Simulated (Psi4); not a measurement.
**NbH4 (SMILES [H][Nb]([H])([H])[H]): levels of theory compared**

Aim: a comparison of 6 runs (UHF/3-21G, UHF/def2-SVP, UMVS/STO-3G, U-wB97X/def2-SVP, UBLYP/def2-SVP, ROOMP3/LANL2DZ) of NbH4. 

The calculation is run with Psi4 1.11.

16 further runs of the same task are left out: 12 that didn't finish, 4 set aside as unsound or not needed.

### Step 1. Starting point

The species is NbH4 (5 atoms), meant as a doublet with charge 0. SMILES: `[H][Nb]([H])([H])[H]`. The shape comes from GFN2-xTB, which is rough for such elements, and wasn't checked as a minimum.

Bond lengths: Nb1–H2 1.747 Å, Nb1–H3 1.747 Å, Nb1–H4 1.747 Å, Nb1–H5 1.747 Å. Angles: H2–Nb1–H3 109.5°, H2–Nb1–H4 109.5°, H2–Nb1–H5 109.5°, H3–Nb1–H4 109.5°, H3–Nb1–H5 109.5°, H4–Nb1–H5 109.5°.

### Step 2. Energy and forces at UHF/3-21G (run 1)

input.json reads:

```json
{
 "schema_name": "qcschema_input",
 "schema_version": 1,
 "molecule": {
  "schema_name": "qcschema_molecule",
  "schema_version": 2,
  "symbols": ["Nb", "H", "H", "H", "H"],
  "geometry": [-5.669e-05, -5.669e-05, -3.779e-05, 0.01950197, -0.03182299, 3.30046337, 3.10529245, 0.02033345, -1.11830213, -1.57060807, 2.7006454, -1.06503075, -1.55412966, -2.68911807, -1.1170927],
  "molecular_charge": 0,
  "molecular_multiplicity": 2,
  "fix_symmetry": "c1",
  "fix_com": true,
  "fix_orientation": true
 },
 "driver": "gradient",
 "model": {
  "method": "scf",
  "basis": "3-21G"
 },
 "keywords": {
  "reference": "uhf",
  "puream": true,
  "e_convergence": 1e-09,
  "d_convergence": 1e-08,
  "scf_type": "pk",
  "maxiter": 200
 }
}
```

Launch:

```console
$ psi4 --qcschema input.json -n 1 --memory 1600MB
```

stdout:

```text
[...]
  Running in c1 symmetry.
[...]
  Nuclear repulsion =   50.800192548557128
[...]
  Multiplicity = 2
[...]
  Nalpha       = 23
  Nbeta        = 22
[...]
    Number of basis functions: 44
[...]
   @UHF iter   1: -3737.79187708854806   -1.18193e+00   4.11969e-03 DIIS/ADIIS
[...]
   @UHF iter  42: -3737.81442730886283    1.36424e-12   1.36975e-09 DIIS
[...]
   @S^2 Observed:                8.000305532E-01
[...]
    Orbital Energies [Eh]
    ---------------------
    Alpha Occupied:
       1A   -681.538845     2A    -96.996844     3A    -88.625081
       4A    -88.625081     5A    -88.624848     6A    -17.566390
       7A    -14.194973     8A    -14.184286     9A    -14.184276
      10A     -8.676759    11A     -8.666624    12A     -8.666614
      13A     -8.661998    14A     -8.656198    15A     -2.758639
      16A     -1.737555    17A     -1.737527    18A     -1.706191
      19A     -0.456758    20A     -0.456737    21A     -0.439817
      22A     -0.438066    23A     -0.417102
    Alpha Virtual:
      24A      0.012037    25A      0.012046    26A      0.021456
[...]
  @UHF Final Energy: -3737.81442730886283
   => Energetics <=
    Nuclear Repulsion Energy =             50.8001925485571277
    One-Electron Energy =               -5262.0144042941574298
    Two-Electron Energy =                1473.3997844367374910
    Total Energy =                      -3737.8144273088628324
  UHF NO Occupations:
  HONO-2 :   21  A 1.9914449
  HONO-1 :   22  A 1.9914415
[...]
 Multipole Moments:
 ------------------------------------------------------------------------------------
     Multipole            Electronic (a.u.)      Nuclear  (a.u.)        Total (a.u.)
 ------------------------------------------------------------------------------------
 L = 1.  Multiply by 2.5417464519 to convert [e a0] to [Debye]
 Dipole X            :          0.0021738           -0.0022676           -0.0000938
 Dipole Y            :          0.0021659           -0.0022865           -0.0001206
 Dipole Z            :          0.0014212           -0.0015116           -0.0000904
 Magnitude           :                                                    0.0001776
[...]
  -Total Gradient:
     Atom            X                  Y                   Z
    ------   -----------------  -----------------  -----------------
       1        0.000001060166    -0.000010924510    -0.000009379732
       2        0.001137755439    -0.001962956892    -0.008691713523
       3       -0.007768070358     0.001988050675     0.004071912785
       4        0.004509650059    -0.007750681961     0.000556504050
       5        0.002119604695     0.007736512687     0.004072676420
[...]
```

The result, in JSON:

```text
{
 "driver": "gradient",
 "model": {
  "method": "scf",
  "basis": "3-21G"
 },
 "success": true,
 "return_result": [1.060165711440006e-06, -1.092450976597015e-05, -9.379731966702642e-06, 0.0011377554387505288, -0.0019629568916322135, -0.008691713522650885, -0.007768070357681345, 0.0019880506750615647, 0.004071912784913027, 0.004509650058671433, -0.0077506819608154365, 0.0005565040497884644, 0.002119604694579974, 0.007736512687126981, 0.004072676419913102],
 "properties": {
  "calcinfo_nbasis": 44,
  "calcinfo_nmo": 44,
  "calcinfo_nalpha": 23,
  "calcinfo_nbeta": 22,
  "calcinfo_natom": 5,
  "nuclear_repulsion_energy": 50.80019254855713,
  "return_energy": -3737.814427308863,
  "return_gradient": [1.060165711440006e-06, -1.092450976597015e-05, -9.379731966702642e-06, 0.0011377554387505288, -0.0019629568916322135, -0.008691713522650885, -0.007768070357681345, 0.0019880506750615647, 0.004071912784913027, 0.004509650058671433, -0.0077506819608154365, 0.0005565040497884644, 0.002119604694579974, 0.007736512687126981, 0.004072676419913102],
  "scf_one_electron_energy": -5262.014404294157,
  "scf_two_electron_energy": 1473.3997844367375,
  "scf_dipole_moment": [-9.383594296169528e-05, -0.00012061518677053407, -9.041553661059964e-05],
  "scf_total_energy": -3737.814427308863,
  "scf_total_gradient": [1.060165711440006e-06, -1.092450976597015e-05, -9.379731966702642e-06, 0.0011377554387505288, -0.0019629568916322135, -0.008691713522650885, -0.007768070357681345, 0.0019880506750615647, 0.004071912784913027, 0.004509650058671433, -0.0077506819608154365, 0.0005565040497884644, 0.002119604694579974, 0.007736512687126981, 0.004072676419913102],
  "scf_iterations": 42
 }
}
```

Wall time 2.2 s (1 thread of Intel Xeon Platinum 8488C (Sapphire Rapids), shared host); peak memory 0.19 GiB.

### Step 3. Energy and gradient at UHF/def2-SVP (core potential) (run 2)

job.json reads:

```json
{
  "schema_name": "qcschema_input",
  "schema_version": 1,
  "molecule": {
    "schema_name": "qcschema_molecule",
    "schema_version": 2,
    "symbols": ["Nb", "H", "H", "H", "H"],
    "geometry": [-5.669e-05, -5.669e-05, -3.779e-05, 0.01950197, -0.03182299, 3.30046337, 3.10529245, 0.02033345, -1.11830213, -1.57060807, 2.7006454, -1.06503075, -1.55412966, -2.68911807, -1.1170927],
    "molecular_charge": 0,
    "molecular_multiplicity": 2,
    "fix_symmetry": "c1",
    "fix_com": true,
    "fix_orientation": true
  },
  "driver": "gradient",
  "model": {
    "method": "scf",
    "basis": "def2-SVP"
  },
  "keywords": {
    "reference": "uhf",
    "puream": true,
    "e_convergence": 1e-09,
    "d_convergence": 1e-08,
    "scf_type": "pk",
    "maxiter": 200
  }
}
```

Launch:

```console
$ psi4 --qcschema job.json -n 1 --memory 1600MB
```

stdout:

```text
[...]
    !!!  WARNING: ECP capability is in beta. Please check occupations closely.  !!!
[...]
  Running in c1 symmetry.
[...]
  Nuclear repulsion =   16.867599515034236
[...]
  Multiplicity = 2
[...]
  Nalpha       = 9
  Nbeta        = 8
[...]
    Number of basis functions: 51
[...]
   @UHF iter   1:   -58.42051311127647   -4.61478e-01   6.73025e-03 DIIS/ADIIS
[...]
   @UHF iter  55:   -58.57223593778965    9.35074e-12   2.84692e-09 DIIS
[...]
   @S^2 Observed:                7.652034095E-01
[...]
    Orbital Energies [Eh]
    ---------------------
    Alpha Occupied:
       1A     -2.877521     2A     -1.804018     3A     -1.772743
       4A     -1.772698     5A     -0.468262     6A     -0.462123
       7A     -0.446853     8A     -0.446832     9A     -0.386675
    Alpha Virtual:
      10A      0.021740    11A      0.031662    12A      0.031675
      13A      0.032063    14A      0.100669    15A      0.160675
      16A      0.167543    17A      0.167553    18A      0.290662
      19A      0.332172    20A      0.336331    21A      0.341686
      22A      0.341699    23A      0.377595    24A      0.538396
      25A      0.541860    26A      0.541867    27A      0.724617
[...]
  @UHF Final Energy:   -58.57223593778965
   => Energetics <=
    Nuclear Repulsion Energy =             16.8675995150342359
    One-Electron Energy =                -130.6643613349555153
    Two-Electron Energy =                  55.2245258821316227
    Total Energy =                        -58.5722359377896495
  UHF NO Occupations:
  HONO-2 :    7  A 1.9983768
  HONO-1 :    8  A 1.9970192
[...]
 Multipole Moments:
 ------------------------------------------------------------------------------------
     Multipole            Electronic (a.u.)      Nuclear  (a.u.)        Total (a.u.)
 ------------------------------------------------------------------------------------
 L = 1.  Multiply by 2.5417464519 to convert [e a0] to [Debye]
 Dipole X            :          0.0005922           -0.0006803           -0.0000880
 Dipole Y            :          0.0005791           -0.0006992           -0.0001201
 Dipole Z            :          0.0003628           -0.0004535           -0.0000907
 Magnitude           :                                                    0.0001743
[...]
  -Total Gradient:
     Atom            X                  Y                   Z
    ------   -----------------  -----------------  -----------------
       1        0.000000727712    -0.000013267741    -0.000011316519
       2       -0.001607911567     0.002770771095    -0.007456430738
       3       -0.007578568037    -0.002735525778     0.001052904866
       4        0.003058522709    -0.005262322381     0.005370597692
       5        0.006127229183     0.005240344805     0.001044244700
[...]
```

The result, in JSON:

```text
{
 "driver": "gradient",
 "model": {
  "method": "scf",
  "basis": "def2-SVP"
 },
 "success": true,
 "return_result": [7.277118358311262e-07, -1.326774098999203e-05, -1.1316518990664983e-05, -0.0016079115671695358, 0.0027707710945197965, -0.007456430738271735, -0.007578568036579941, -0.0027355257775778675, 0.001052904865734193, 0.003058522709351627, -0.005262322380758674, 0.00537059769177161, 0.0061272291825459554, 0.005240344804794642, 0.0010442446997369556],
 "properties": {
  "calcinfo_nbasis": 51,
  "calcinfo_nmo": 51,
  "calcinfo_nalpha": 9,
  "calcinfo_nbeta": 8,
  "calcinfo_natom": 5,
  "nuclear_repulsion_energy": 16.867599515034236,
  "return_energy": -58.57223593778965,
  "return_gradient": [7.277118358311262e-07, -1.326774098999203e-05, -1.1316518990664983e-05, -0.0016079115671695358, 0.0027707710945197965, -0.007456430738271735, -0.007578568036579941, -0.0027355257775778675, 0.001052904865734193, 0.003058522709351627, -0.005262322380758674, 0.00537059769177161, 0.0061272291825459554, 0.005240344804794642, 0.0010442446997369556],
  "scf_one_electron_energy": -130.66436133495552,
  "scf_two_electron_energy": 55.22452588213162,
  "scf_dipole_moment": [-8.803425870009679e-05, -0.0001200990293472523, -9.067900267063778e-05],
  "scf_total_energy": -58.57223593778965,
  "scf_total_gradient": [7.277118358311262e-07, -1.326774098999203e-05, -1.1316518990664983e-05, -0.0016079115671695358, 0.0027707710945197965, -0.007456430738271735, -0.007578568036579941, -0.0027355257775778675, 0.001052904865734193, 0.003058522709351627, -0.005262322380758674, 0.00537059769177161, 0.0061272291825459554, 0.005240344804794642, 0.0010442446997369556],
  "scf_iterations": 55
 }
}
```

Wall time 3.6 s (1 thread of Intel Xeon Platinum 8488C (Sapphire Rapids), shared host); peak memory 0.23 GiB.

### Step 4. The energy at UMVS/STO-3G (C-PCM methanol) (run 3)

h4nb.inp reads:

```
memory 1600 mb

molecule geom {
  0 2
  Nb    -0.00005669    -0.00005669    -0.00003779
  H      0.01950197    -0.03182299     3.30046337
  H      3.10529245     0.02033345    -1.11830213
  H     -1.57060807     2.70064540    -1.06503075
  H     -1.55412966    -2.68911807    -1.11709270
  units au
  symmetry c1
}

set basis STO-3G
set reference uks
set scf_type pk
set diis_max_vecs 3
set s_orthogonalization partialcholesky
set pcm true

pcm = {
  Units = Angstrom
  Medium {
    SolverType = CPCM
    Solvent = Methanol
  }
  Cavity {
    Type = GePol
    RadiiSet = UFF
    Scaling = False
    Area = 0.5
    Mode = Implicit
  }
}

e_tot = energy('mvs')
```

Launch:

```console
$ psi4 h4nb.inp h4nb.out -n 1
```

h4nb.out:

```text
[...]
  Running in c1 symmetry.
[...]
  Nuclear repulsion =   50.800192548557121
[...]
  Multiplicity = 2
[...]
  Nalpha       = 23
  Nbeta        = 22
[...]
    Number of basis functions: 31
[...]
   @UKS iter   1: -3720.42466772328817   -1.10118e+00   4.95170e-03 DIIS/ADIIS
[...]
   @UKS iter  16: -3720.44764919293129   -4.07817e-09   2.14607e-07 DIIS
[...]
   @S^2 Observed:                7.581251169E-01
[...]
    Orbital Energies [Eh]
    ---------------------
    Alpha Occupied:
       1A   -669.035502     2A    -91.168631     3A    -85.330796
       4A    -85.330792     5A    -85.328993     6A    -15.096059
       7A    -12.647341     8A    -12.647320     9A    -12.638042
      10A     -6.877000    11A     -6.874318    12A     -6.869953
      13A     -6.869938    14A     -6.868176    15A     -2.052866
      16A     -1.315157    17A     -1.315107    18A     -1.301143
      19A     -0.198501    20A     -0.190468    21A     -0.179275
      22A     -0.179205    23A     -0.033202
    Alpha Virtual:
      24A      0.003175    25A      0.073839    26A      0.090009
[...]
  @UKS Final Energy: -3720.44764919293129
   => Energetics <=
    Nuclear Repulsion Energy =             50.8001925485571206
    One-Electron Energy =               -5246.4023909370689580
    Two-Electron Energy =                1594.1841115450147299
    DFT Exchange-Correlation Energy =    -118.9868135201031691
    Empirical Dispersion Energy =           0.0000000000000000
    VV10 Nonlocal Energy =                  0.0000000000000000
    PCM Polarization Energy =              -0.0427488293308324
    Total Energy =                      -3720.4476491929312942
[...]
 Multipole Moments:
 ------------------------------------------------------------------------------------
     Multipole            Electronic (a.u.)      Nuclear  (a.u.)        Total (a.u.)
 ------------------------------------------------------------------------------------
 L = 1.  Multiply by 2.5417464519 to convert [e a0] to [Debye]
 Dipole X            :          0.0003994            0.0001508            0.0005502
 Dipole Y            :         -0.0028943            0.0001408           -0.0027535
 Dipole Z            :          0.0007020            0.0001006            0.0008025
 Magnitude           :                                                    0.0029204
[...]
```

Wall time 6.9 s (1 thread of Intel Xeon Platinum 8488C (Sapphire Rapids), shared host); peak memory 0.38 GiB.

Runs 4 to 5 aren't shown in full; the table further down has their settings and results.

### Step 5. A single-point energy at ROOMP3/LANL2DZ (density fitting, core potential, density fitting for correlation, Cartesian functions) (run 6)

h4nb.xyz reads:

```xyz
5
H4Nb
Nb    -0.000030    -0.000030    -0.000020
H      0.010320    -0.016840     1.746530
H      1.643250     0.010760    -0.591780
H     -0.831130     1.429120    -0.563590
H     -0.822410    -1.423020    -0.591140
```

job.py reads:

```python
import psi4

psi4.set_memory('1600 MB')
psi4.set_num_threads(1)
psi4.core.set_output_file('run.log', False)

with open('h4nb.xyz') as f:
    atoms = ''.join(f.readlines()[2:])
mol = psi4.geometry('0 2\n' + atoms + 'symmetry c1\nno_reorient\nno_com')

options = {'basis': 'LANL2DZ', 'reference': 'rohf', 'scf_type': 'df', 'num_frozen_docc': 0, 'mp_type': 'df', 'guess': 'modhuckel', 'maxiter': 100}
psi4.set_options(options)

e_tot = psi4.energy('omp3')
print(f'omp3 energy: {e_tot:.10f} Eh')
for k, v in sorted(psi4.core.scalar_variables().items()):
    print(f'{k:45s} {v:18.10f}')
```

Launch:

```console
$ python job.py
```

run.log:

```text
[...]
    !!!  WARNING: ECP capability is in beta. Please check occupations closely.  !!!
[...]
  Running in c1 symmetry.
[...]
  Nuclear repulsion =   16.867599504221225
[...]
  Multiplicity = 2
[...]
  Nalpha       = 9
  Nbeta        = 8
[...]
    Number of basis functions: 32
[...]
   @DF-ROHF iter   1:   -57.41884866563819   -5.74188e+01   1.64923e-02 DIIS
[...]
   @DF-ROHF iter  24:   -57.88979882249426   -1.26477e-12   6.46166e-09 DIIS
[...]
    Orbital Energies [Eh]
    ---------------------
    Doubly Occupied:
       1A     -2.778320     2A     -1.712332     3A     -1.712331
       4A     -1.704085     5A     -0.469186     6A     -0.461314
       7A     -0.450266     8A     -0.450264
    Singly Occupied:
       9A     -0.149889
[...]
  @DF-ROHF Final Energy:   -57.88979882249426
   => Energetics <=
    Nuclear Repulsion Energy =             16.8675995042212250
    One-Electron Energy =                -129.6370175818549342
    Two-Electron Energy =                  54.8796192551394455
    Total Energy =                        -57.8897988224942566
[...]
 Multipole Moments:
 ------------------------------------------------------------------------------------
     Multipole            Electronic (a.u.)      Nuclear  (a.u.)        Total (a.u.)
 ------------------------------------------------------------------------------------
 L = 1.  Multiply by 2.5417464519 to convert [e a0] to [Debye]
 Dipole X            :          0.0005923           -0.0006803           -0.0000880
 Dipole Y            :          0.0005691           -0.0006992           -0.0001301
 Dipole Z            :          0.0003539           -0.0004535           -0.0000996
 Magnitude           :                                                    0.0001860
[...]
	Warning: cc_lambda option is changed to TRUE
	For this residual convergence, default PCG convergence is:     1.00e-07
[...]
	DF-SCS-MP2 Total Energy (a.u.)     :   -58.05344194196284
	DF-SOS-MP2 Total Energy (a.u.)     :   -58.05446073050664
	DF-SCS(N)-MP2 Total Energy (a.u.)  :   -57.95129768623728
[...]
	DF-MP2 Total Energy (a.u.)         :   -58.05175496988101
[...]
	DF-MP3 Total Energy (a.u.)         :   -58.07620230306245
[...]
	DF-OMP3 Total Energy (a.u.)        :   -58.07620230267180
[...]
```

Standard output:

```text
omp3 energy: -58.0762023027 Eh
CURRENT CORRELATION ENERGY                         -0.1864034802
CURRENT ENERGY                                    -58.0762023027
CURRENT REFERENCE ENERGY                          -57.8897988225
DD SOLVATION ENERGY                                 0.0000000000
HF KINETIC ENERGY                                  19.7780951684
HF POTENTIAL ENERGY                               -77.6678939909
HF TOTAL ENERGY                                   -57.8897988225
HF VIRIAL RATIO                                     3.9269653285
MP2 CORRELATION ENERGY                             -0.1619561474
MP2 DOUBLES ENERGY                                 -0.1616055424
MP2 OPPOSITE-SPIN CORRELATION ENERGY               -0.1266630062
MP2 SAME-SPIN CORRELATION ENERGY                   -0.0349425362
MP2 SINGLES ENERGY                                 -0.0003506050
MP2 TOTAL ENERGY                                  -58.0517549699
NUCLEAR REPULSION ENERGY                           16.8675995042
OMP3 CORRELATION ENERGY                            -0.1864034802
OMP3 OPPOSITE-SPIN CORRELATION ENERGY              -0.1526369492
OMP3 REFERENCE CORRECTION ENERGY                    0.0034018974
OMP3 SAME-SPIN CORRELATION ENERGY                  -0.0371684287
OMP3 TOTAL ENERGY                                 -58.0762023027
ONE-ELECTRON ENERGY                              -129.6370175819
PCM POLARIZATION ENERGY                             0.0000000000
PE ENERGY                                           0.0000000000
SCF ITERATION ENERGY                              -57.8897988225
SCF ITERATIONS                                     24.0000000000
SCF TOTAL ENERGY                                  -57.8897988225
SCS(N)-MP2 CORRELATION ENERGY                      -0.0614988637
SCS(N)-MP2 TOTAL ENERGY                           -57.9512976862
SCS-MP2 CORRELATION ENERGY                         -0.1636431195
SCS-MP2 TOTAL ENERGY                              -58.0534419420
SOS-MP2 CORRELATION ENERGY                         -0.1646619080
SOS-MP2 TOTAL ENERGY                              -58.0544607305
TWO-ELECTRON ENERGY                                54.8796192551
```

Wall time 12 s (1 thread of Intel Xeon Platinum 8488C (Sapphire Rapids), shared host); peak memory 0.17 GiB.

### Step 6. Overview of the runs

| run | level | core potential | task | energy (Eh) | dipole moment (D) | HOMO energy (eV) | LUMO energy (eV) | wall time |
| --- | --- | --- | --- | --- | --- | --- | --- | --- |
| 1 | UHF/3-21G | none | gradient | -3737.814427 | 0.00 | -11.35 | 0.33 | 2.2 s |
| 2 | UHF/def2-SVP (core potential) | def2 | gradient | -58.572236 | 0.00 | -10.52 | 0.59 | 3.6 s |
| 3 | UMVS/STO-3G (C-PCM methanol) | none | energy | -3720.447649 | 0.01 | -0.90 | 0.09 | 6.9 s |
| 4 | U-wB97X/def2-SVP (core potential) | def2 | gradient | -59.217315 | 0.00 | -8.64 | -0.96 | 29 s |
| 5 | UBLYP/def2-SVP (core potential) | def2 | gradient | -59.198375 | 0.00 | -4.49 | -4.34 | 13 s |
| 6 | ROOMP3/LANL2DZ (density fitting, core potential, density fitting for correlation, Cartesian functions) | LANL2DZ | energy | -58.076202 | – | – | – | 12 s |

### Step 7. Summary of results

| quantity | value |
| --- | --- |
| run 6: total energy | -58.07620 Eh |
| run 6: correlation energy | -186.4 mEh |

What this shows: Totals of different functionals can't be ranked against each other. Some runs of one species differ in core potentials or relativity; totals across that change don't compare. In run 3 the basis is minimal, so the values are rough. In runs 1, 3 relativity is left out where basis or elements ask for it. All runs together took 66 s, the longest 29 s.
